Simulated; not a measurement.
# interstitial C in Si: molecular dynamics, part 2 of 3

Aim: see whether the interstitial stays in its void or moves on. The start is relaxed first. Runs: 160 steps of 1 fs under a Nosé-Hoover thermostat at 1500 K; 50 steps of 1.5 fs at constant energy, with velocities drawn for 2100 K. The host cell (diamond) has 16 atoms; the extra atom is the last.

DFT PBE, plane waves, PAW, scalar-relativistic, collinear spin.

**4. Run 1**

160 steps of 1 fs under a Nosé-Hoover thermostat at 1500 K, from the relaxed start.

input.yaml reads:

```yaml
crystal:
  lattice:
    - [0.0, 5.43, 5.43]
    - [5.43, 0.0, 5.43]
    - [5.43, 5.43, 0.0]
  atoms:
    - { symbol: Si, position: [0.04781474, 0.00074179, -0.01870741] }
    - { symbol: Si, position: [0.14498691, 0.12131116, 0.13081847] }
    - { symbol: Si, position: [0.00903516, 0.01078538, 0.50391551] }
    - { symbol: Si, position: [0.14746161, 0.13633452, 0.6128453] }
    - { symbol: Si, position: [-0.01865023, 0.48037975, -0.02194231] }
    - { symbol: Si, position: [0.06835242, 0.57190232, 0.15673892] }
    - { symbol: Si, position: [0.0051243, 0.50418996, 0.50448825] }
    - { symbol: Si, position: [0.13920145, 0.63828661, 0.61111243] }
    - { symbol: Si, position: [0.51890829, 0.01840569, -0.00500855] }
    - { symbol: Si, position: [0.65217545, 0.15297658, 0.10198248] }
    - { symbol: Si, position: [0.52089541, 0.02017455, 0.47654629] }
    - { symbol: Si, position: [0.63573045, 0.13525349, 0.62055038] }
    - { symbol: Si, position: [0.49951534, 0.54864353, -0.01876479] }
    - { symbol: Si, position: [0.62209918, 0.64437307, 0.1302528] }
    - { symbol: Si, position: [0.51179678, 0.50865818, 0.50335396] }
    - { symbol: Si, position: [0.63725145, 0.64665037, 0.61289813] }
    - { symbol: C, position: [0.23189021, 0.73292007, 0.97291496] }
magnetization:
  spin_polarized: true
basis:
  ecutwfc: 420.0
kpoints:
  mp_grid: { grid: [2, 2, 2] }
hamiltonian:
  xc: pbe
  pseudopotentials: { kind: paw, paw: { folder: soft_1 } }
scf:
  occupations: { method: fermi_dirac, width: 0.02 }
  lower_state_search: "off"
  max_iter: 95
md:
  timestep: 1
  n_steps: 160
  ensemble: nvt_nose_hoover
  temperature: 1500.0
  initial_velocities: maxwell_boltzmann
  seed: 309715
  nose_hoover: { tau: 3.0, chain_length: 1 }
```

Run with:

```console
$ dft run input.yaml --threads 1 --pin off --max-ram 3072MiB --backend cpu --events-out ev --progress --plain --runs-dir out
```

What it wrote (excerpt; [...] marks lines left out):

```text
Warning: md: disabling space-group detection — thermal motion breaks the input geometry's symmetry, so no spatial operation reduces the k-mesh or symmetrises the density; time reversal is kept, so that k and −k are solved as one point where they differ and the mesh holds both, and exact [...]
Warning: RAYON_NUM_THREADS=1 ignored (pool sized by the plan → 1); use --threads N
[...]
Pseudopotentials: kind: paw
Pseudopotential: Si, paw, valence charge 4, recommended cutoff 420 eV (normal), <dir>
Pseudopotential: C, paw, valence charge 4, recommended cutoff 420 eV (normal), <dir>
Functional definition: PBE
[...]
md step     6: t =     6.00 fs  T =  1368.2 K  F+E_penalty+E_count = -10418.45389229 eV  E_kin = 2.829597 eV  conserved = -10415.90507514 eV  (6 SCF iters)
[...]
md step     9: t =     9.00 fs  T =  1423.4 K  F+E_penalty+E_count = -10417.84945260 eV  E_kin = 2.943912 eV  conserved = -10415.90382939 eV  (6 SCF iters)
md step    10: t =    10.00 fs  T =  1471.9 K  F+E_penalty+E_count = -10417.61418394 eV  E_kin = 3.044147 eV  conserved = -10415.90337446 eV  (7 SCF iters)
md step    11: t =    11.00 fs  T =  1526.4 K  F+E_penalty+E_count = -10417.36660618 eV  E_kin = 3.156737 eV  conserved = -10415.90291660 eV  (6 SCF iters)
```

**5. More of the same log: dynamics from the start**

The log, continued (excerpt; [...] marks lines left out):

```text
md step    12: t =    12.00 fs  T =  1577.0 K  F+E_penalty+E_count = -10417.11095793 eV  E_kin = 3.261540 eV  conserved = -10415.90246914 eV  (6 SCF iters)
[...]
md step    28: t =    28.00 fs  T =  1589.7 K  F+E_penalty+E_count = -10415.60411960 eV  E_kin = 3.287838 eV  conserved = -10415.90191232 eV  (6 SCF iters)
[...]
  atom   4  Si    -0.53521073    -0.93994135     1.21822413
  atom   5  Si    -0.31939165     1.43995010     1.92024439
  atom   6  Si     0.38944885    -0.31660602    -0.02516018
  atom   7  Si    -1.71636060    -1.51357139    -0.04613877
  atom   8  Si    -0.14000795     0.01985492    -0.23234215
[...]
--- MD trajectory: 160 steps, t = 0.0 → 160.0 fs ---
  final state: T = 1667.3 K   F+E_penalty+E_count = -10413.82848116 eV   E_kin = 3.448146 eV
  conserved energy: peak-to-peak 6.258e-3 eV (3.681e-4 eV/atom) over 160.0 fs
```

Wall time 15 min (1 thread of Arm Neoverse V2, shared host); peak memory 0.63 GiB.

**6. Frames and traces**

The trajectory, every 9 steps (energies from step 0); msd is the mean square displacement from the start, the centre of mass held:

```
time (fs)  T (K)  potential energy change (meV/atom)  conserved energy change (meV/atom)  msd C (Å²)  msd Si (Å²)
      0.0   1500                                 0.0                                0.00       0.000        0.000
      9.0   1423                                68.2                                0.14       0.006        0.010
     18.0   1506                               191.0                                0.32       0.017        0.040
     27.0   1628                               205.1                                0.27       0.056        0.078
     36.0   1469                               153.5                                0.16       0.082        0.114
     45.0   1410                               135.7                                0.15       0.106        0.151
     54.0   1549                               163.3                                0.17       0.162        0.194
     63.0   1504                               230.9                                0.23       0.249        0.248
     72.0   1441                               304.7                                0.30       0.338        0.315
     81.0   1540                               345.4                                0.29       0.419        0.385
     90.0   1615                               357.8                                0.34       0.537        0.452
     99.0   1405                               316.6                                0.25       0.636        0.508
    108.0   1477                               290.0                                0.24       0.712        0.549
    117.0   1601                               284.0                                0.27       0.810        0.573
    126.0   1404                               280.6                                0.23       0.920        0.587
    135.0   1478                               301.5                                0.24       0.922        0.597
    144.0   1662                               335.4                                0.37       0.837        0.606
    153.0   1331                               318.0                                0.23       0.903        0.610
    160.0   1667                               304.7                                0.23       1.124        0.609
```

time (fs), T (K) and a bar:
```
      0.0       1500 ##############
      7.0       1369 ###
     14.0       1628 #########################
     21.0       1483 #############
     28.0       1590 #####################
     35.0       1434 #########
     42.0       1503 ##############
     49.0       1468 ###########
     56.0       1476 ############
     63.0       1504 ##############
     70.0       1501 ##############
     77.0       1539 #################
     83.0       1477 ############
     90.0       1615 ########################
     97.0       1403 ######
    104.0       1577 ####################
    111.0       1402 ######
    118.0       1606 #######################
    125.0       1386 #####
    132.0       1595 ######################
    139.0       1385 #####
    146.0       1693 ##############################
    153.0       1331 
    160.0       1667 ############################
```

Pair distribution over the second half of the run:

```
r (Å)  g Si–Si  g Si–C
 0.68     0.00    0.00
 0.84     0.00    0.00
 1.00     0.00    0.00
 1.16     0.00    0.00
 1.32     0.00    0.00
 1.48     0.00    0.00
 1.64     0.00    0.60
 1.80     0.00    4.06
 1.96     0.03    3.13
 2.12     0.47    0.68
 2.28     2.11    0.00
 2.44     2.65    0.00
 2.60     1.29    0.30
 2.76     0.73    1.03
 2.92     0.39    1.27
 3.08     0.43    0.29
```

First peaks of g(r) (not always the tallest), and, where a minimum follows, the mean number of second-named atoms round a first-named one up to the next minimum:

```
 pair  peak (Å)  height  minimum (Å)  neighbours
Si–Si      2.36     2.9            -           -
 Si–C      1.88     4.5         2.28         0.2
```

Maxima of the velocity power spectrum (cm⁻¹, relative height; resolution about 420 cm⁻¹): 260 (100).

**7. Positions and forces**

Extended XYZ, with forces in eV/Å:

```xyz
17
Lattice="0.000 5.430 5.430 5.430 0.000 5.430 5.430 5.430 0.000" Properties=species:S:1:pos:R:3:forces:R:3 pbc="T T T" time_fs=27.0 T=1628 dE=3.4869
Si    0.013    0.098    0.069    0.700   -0.395    0.720
Si    1.272    1.673    1.397   -0.511   -1.861    0.821
Si    2.770    2.832    0.189   -0.585   -1.017   -2.019
Si    4.078    4.053    1.417    2.011    1.056   -0.876
Si    2.485   -0.148    2.494   -0.908    1.314    1.391
Si    3.890    1.477    3.524    0.043   -0.459   -0.035
Si    5.534    2.880    2.572    1.833   -1.282    2.110
Si    6.778    4.267    4.468    0.057   -0.892   -2.518
Si   -0.339    2.641    2.862    1.496    0.295   -0.437
Si    1.214    3.928    4.061   -0.050   -0.566    1.665
Si    2.755    4.995    2.846   -0.213    3.048    1.225
Si    4.085    6.670    4.352   -1.392   -0.787   -0.089
Si    3.049    2.663    5.887   -0.890   -1.366   -3.081
Si    4.171    4.218    6.859   -0.086    0.055    2.030
Si    5.536    5.586    5.871    0.213    0.751   -2.286
Si    7.136    6.671    6.920   -0.407    0.730    2.433
C     9.473    6.605    5.327   -1.311    1.376   -1.054
17
Lattice="0.000 5.430 5.430 5.430 0.000 5.430 5.430 5.430 0.000" Properties=species:S:1:pos:R:3:forces:R:3 pbc="T T T" time_fs=53.0 T=1566 dE=2.6864
Si    0.137    0.075   -0.038   -0.427    0.912   -0.603
Si    1.113    1.536    1.442    0.624    0.441   -1.116
Si    2.676    2.744   -0.008   -0.053    0.339    1.235
Si    4.362    4.096    1.194   -1.188   -1.468    1.683
Si    2.359    0.133    2.704    0.794   -0.273   -0.231
Si    3.852    1.670    3.475    0.735    0.408   -1.441
Si    5.856    2.797    2.718   -1.580    0.511   -0.145
Si    6.762    4.304    4.292   -0.407   -0.510    0.478
Si   -0.491    2.529    2.758   -0.163   -0.621    1.274
Si    1.091    3.680    4.043    1.497    0.605    0.489
Si    2.814    5.018    2.939    0.293   -1.493   -0.388
Si    3.808    6.383    4.494    1.103    1.341   -0.779
Si    3.020    2.635    5.642   -0.588    0.718    0.909
Si    4.084    4.372    7.113   -0.275   -0.117   -1.196
Si    5.620    5.742    5.843   -0.141   -0.923    0.188
Si    7.317    6.730    7.246   -0.911    0.787   -1.145
C     9.584    6.753    5.160    0.688   -0.657    0.788
17
Lattice="0.000 5.430 5.430 5.430 0.000 5.430 5.430 5.430 0.000" Properties=species:S:1:pos:R:3:forces:R:3 pbc="T T T" time_fs=80.0 T=1564 dE=5.7892
Si    0.198    0.130   -0.287   -1.697   -0.559    0.123
Si    1.042    1.433    1.302   -0.620    0.707    1.331
Si    2.505    2.679   -0.008    0.845    0.711    0.793
Si    4.526    3.858    1.285   -1.292    0.477   -0.657
Si    2.346    0.492    2.975    0.383   -0.884   -1.272
Si    3.986    2.027    3.194   -3.163   -1.359    0.770
Si    5.875    2.760    2.907    1.976    0.860   -1.914
Si    6.689    4.279    4.185    0.913    1.594    2.593
Si   -0.650    2.237    2.946    1.355    2.148   -1.283
Si    1.278    3.496    4.146   -1.574    0.651   -1.870
Si    2.940    4.760    2.951   -0.322    0.288   -0.480
Si    3.707    6.362    4.478    0.974   -0.403    0.475
Si    2.915    2.713    5.442    1.805   -0.842    2.971
Si    3.889    4.517    7.187    0.775   -1.111   -0.745
Si    5.699    5.742    5.803   -1.043   -0.328    0.991
Si    7.382    6.890    7.438    0.944   -1.681   -1.895
C     9.703    6.909    4.958   -0.258   -0.268    0.069
17
Lattice="0.000 5.430 5.430 5.430 0.000 5.430 5.430 5.430 0.000" Properties=species:S:1:pos:R:3:forces:R:3 pbc="T T T" time_fs=107.0 T=1519 dE=4.9517
Si   -0.021    0.092   -0.547   -0.457    0.044    1.360
Si    0.845    1.451    1.318    0.109   -0.689   -0.440
Si    2.488    2.741    0.183    0.487   -0.609   -0.109
Si    4.452    3.639    1.246    0.897    1.143   -1.639
Si    2.388    0.642    3.026   -1.168   -2.935   -0.911
Si    3.751    2.300    3.009    1.870   -0.287    1.472
Si    6.127    2.876    2.816    0.179    0.153   -0.081
Si    6.775    4.473    4.529    0.623   -0.547   -1.135
Si   -0.607    2.323    2.937   -0.405    1.203   -0.586
Si    1.300    3.393    3.994   -0.136    0.253    0.632
Si    2.993    4.482    2.830   -0.508    2.933    0.719
Si    3.823    6.342    4.569   -0.299    0.133   -0.713
Si    3.034    2.720    5.767    0.072   -0.466   -1.644
Si    3.826    4.447    7.106    0.708   -0.048    1.273
Si    5.557    5.676    6.019   -0.123    0.510    1.127
Si    7.602    6.739    7.257   -1.534   -1.160    0.659
C     9.698    6.997    4.686   -0.315    0.368    0.018
17
Lattice="0.000 5.430 5.430 5.430 0.000 5.430 5.430 5.430 0.000" Properties=species:S:1:pos:R:3:forces:R:3 pbc="T T T" time_fs=133.0 T=1570 dE=5.0189
Si   -0.307    0.042   -0.499    0.293    1.019   -0.144
Si    0.706    1.336    1.289    0.786   -0.006   -0.261
Si    2.551    2.661    0.309   -0.459   -0.884   -0.468
Si    4.522    3.716    0.933    0.423   -0.127    1.531
Si    2.256    0.291    2.841   -0.167    0.485   -0.358
Si    3.704    2.402    3.074   -0.141    0.130   -1.823
Si    6.520    3.034    2.697   -1.072    0.265   -0.293
Si    6.954    4.537    4.681   -0.475   -0.614    0.387
Si   -0.601    2.635    2.785    0.698   -2.618    1.494
Si    1.276    3.394    3.958    0.730    0.920    1.062
Si    2.973    4.764    2.862    0.868   -1.141    1.187
Si    3.868    6.335    4.540    0.310    1.272   -0.281
Si    3.129    2.617    5.831   -0.721   -0.530   -1.152
Si    3.876    4.359    7.269   -1.115    0.609   -0.316
Si    5.430    5.730    6.369    0.303    0.147   -2.071
Si    7.497    6.423    7.163   -1.038    2.062   -0.459
C     9.649    7.139    4.582    0.778   -0.989    1.964
17
Lattice="0.000 5.430 5.430 5.430 0.000 5.430 5.430 5.430 0.000" Properties=species:S:1:pos:R:3:forces:R:3 pbc="T T T" time_fs=160.0 T=1667 dE=5.1800
Si   -0.509    0.114   -0.464    0.963   -1.734   -0.581
Si    0.716    1.201    1.191   -0.325    0.740    0.313
Si    2.550    2.397    0.348    0.321    1.271    0.167
Si    4.707    3.752    0.928   -0.535   -0.940    1.218
Si    1.994   -0.052    2.599   -0.319    1.440    1.920
Si    3.737    2.430    2.988    0.389   -0.317   -0.025
Si    6.699    3.256    2.503   -1.716   -1.514   -0.046
Si    7.070    4.475    4.887   -0.140    0.020   -0.232
Si   -0.470    2.496    2.898    1.662    0.729   -0.724
Si    1.414    3.588    4.158   -0.284    0.097    0.056
Si    3.080    4.969    3.104   -0.692   -0.720   -0.628
Si    3.991    6.619    4.442    0.036   -0.550    1.062
Si    2.966    2.457    5.683    0.842    0.474   -0.472
Si    3.828    4.345    7.440    1.270   -1.503   -0.914
Si    5.252    5.782    6.313   -0.550   -0.683   -1.319
Si    7.234    6.434    7.068    1.153    0.481    0.884
C     9.864    7.167    4.629   -2.074    2.708   -0.679
```

Reading of run 1. Against a set 1500 K the second half averages 1505 K with a spread of 91 K (in equilibrium 17 atoms would scatter by about 306 K, over a far longer run). A thermostat time of 3 fs is as short as the fastest vibrations or shorter, so the thermostat can drive swings of its own. The conserved energy strays from its start by at most 0.37 meV/atom, 0.2 % of the mean kinetic energy, so a step of 1 fs is short enough over this time. The atom that moves most swings out by 1.34 Å (the median distance to the nearest neighbour, bonds to H left out, is 2.31 Å), and none ends a neighbour distance from its start. The interstitial C17 strays up to 1.09 Å from where this run began and ends 1.09 Å from it (the host's drift taken out).

**8. Run 2**

50 steps of 1.5 fs at constant energy, with velocities drawn for 2100 K, starting from the last frame of an earlier run, with new velocities.

input.yaml reads:

```yaml
crystal:
  lattice:
    - [0.0, 5.43, 5.43]
    - [5.43, 0.0, 5.43]
    - [5.43, 5.43, 0.0]
  atoms:
    - { symbol: Si, position: [0.01457256, -0.10005878, 0.0063577] }
    - { symbol: Si, position: [0.15429471, 0.06505202, 0.06688786] }
    - { symbol: Si, position: [0.0180237, 0.04605285, 0.42347594] }
    - { symbol: Si, position: [-0.00254395, 0.17341727, 0.69352468] }
    - { symbol: Si, position: [0.05092195, 0.4277663, -0.06058682] }
    - { symbol: Si, position: [0.15477459, 0.3954659, 0.29278595] }
    - { symbol: Si, position: [-0.08660698, 0.547536, 0.68625453] }
    - { symbol: Si, position: [0.2110529, 0.68900913, 0.61310424] }
    - { symbol: Si, position: [0.54000355, -0.00632591, -0.08028689] }
    - { symbol: Si, position: [0.58311228, 0.18270572, 0.07771887] }
    - { symbol: Si, position: [0.4596768, 0.11189674, 0.45541757] }
    - { symbol: Si, position: [0.65103151, 0.16708379, 0.56798172] }
    - { symbol: Si, position: [0.4764348, 0.57008293, -0.02393693] }
    - { symbol: Si, position: [0.73273865, 0.637388, 0.06753593] }
    - { symbol: Si, position: [0.6301219, 0.53244095, 0.43474357] }
    - { symbol: Si, position: [0.57720261, 0.72447865, 0.60778531] }
    - { symbol: C, position: [0.17784601, 0.67463949, 1.14201095], spin: 1.0 }
magnetization:
  spin_polarized: true
basis:
  ecutwfc: 420.0
kpoints:
  mp_grid: { grid: [2, 2, 2] }
hamiltonian:
  xc: pbe
  pseudopotentials: { kind: paw, paw: { folder: soft_1 } }
scf:
  occupations: { method: fermi_dirac, width: 0.02 }
  lower_state_search: "off"
md:
  timestep: 1.5
  n_steps: 50
  ensemble: nve
  temperature: 2100.0
  initial_velocities: maxwell_boltzmann
  seed: 484647
```

Run with:

```console
$ dft run input.yaml --threads 1 --pin off --max-ram 3072MiB --backend cpu --events-out ev --progress --plain --runs-dir out
```

What it wrote (excerpt; [...] marks lines left out):

```text
Warning: md: disabling space-group detection — thermal motion breaks the input geometry's symmetry, so no spatial operation reduces the k-mesh or symmetrises the density; time reversal is kept, so that k and −k are solved as one point where they differ and the mesh holds both, and exact [...]
Warning: RAYON_NUM_THREADS=1 ignored (pool sized by the plan → 1); use --threads N
[...]
Pseudopotentials: kind: paw
Pseudopotential: Si, paw, valence charge 4, recommended cutoff 420 eV (normal), <dir>
Pseudopotential: C, paw, valence charge 4, recommended cutoff 420 eV (normal), <dir>
Functional definition: PBE
[...]
spin=Collinear: Kerker preconditioning applied to the charge; magnetization (m = ρ↑ − ρ↓) channel mixes plain (no charge-response kernel on spin).
[...]
spin=Collinear: Resta preconditioning applied to the charge; magnetization (m = ρ↑ − ρ↓) channel mixes plain (no charge-response kernel on spin).
[...]
spin-set hold released at iteration 8 (site moments contracting): the magnetisation degrees of freedom join the quasi-Newton model from the next iteration; the mixer history was flushed
[...]
SCF iter  20: F=-10413.828481 eV  HF=-10413.828481 eV  |F-HF|=4.18e-11  |Δ(HF+E_count)|=  5.42e-10  Δρ=1.12e-7 (↑1.12e-7 ↓9.17e-8)  dr2=3.74e-11  dr2_m=2.85e-11  M=-0.000 μB ∫|m|=0.000 μB  ethr=1.00e-12  ⟨swp⟩=1.0  Hψ=2104  notcnv=0
```

**9. The log goes on: dynamics from the last frame of the run before**

The log, continued (excerpt; [...] marks lines left out):

```text
WARN: the starting moments were not kept: the SCF closed with an absolute magnetisation of 5.2e-5 μB, where they sum to 1 μB in size (1 site). That is at most 0.1 of that sum. Measured as dr2_m measures the in/out step, that magnetisation stands 6.8e-11 eV from none, at or under the [...]
md step     0: t =     0.00 fs  T =  2100.0 K  F+E_penalty+E_count = -10413.82848114 eV  E_kin = 4.343136 eV  conserved = -10409.48534518 eV  (20 SCF iters)
[...]
  atom   1  Si    -0.16801137     0.09019057     0.08910283
  atom   2  Si    -0.52841637    -0.65183172     0.26858338
  atom   3  Si     0.71944777    -0.19855532     0.55147290
  atom   4  Si     0.70004559    -1.29418218    -1.01270977
  atom   5  Si    -0.46267214    -0.21985756    -0.82294993
  atom   6  Si     0.68205225     1.07192402     0.08899335
  atom   7  Si    -0.95374341     0.65966284     0.26287614
  atom   8  Si     0.91738542    -0.48194113    -1.46041701
[...]
--- MD trajectory: 50 steps, t = 0.0 → 75.0 fs ---
  final state: T = 2188.1 K   F+E_penalty+E_count = -10414.01409204 eV   E_kin = 4.525411 eV
  conserved energy: peak-to-peak 3.852e-3 eV (2.266e-4 eV/atom) over 75.0 fs
```

Run time: 14 min. Hardware: 1 thread of Arm Neoverse V2, shared host; peak memory 0.69 GiB.

(Part 2 of 3 ends here.)
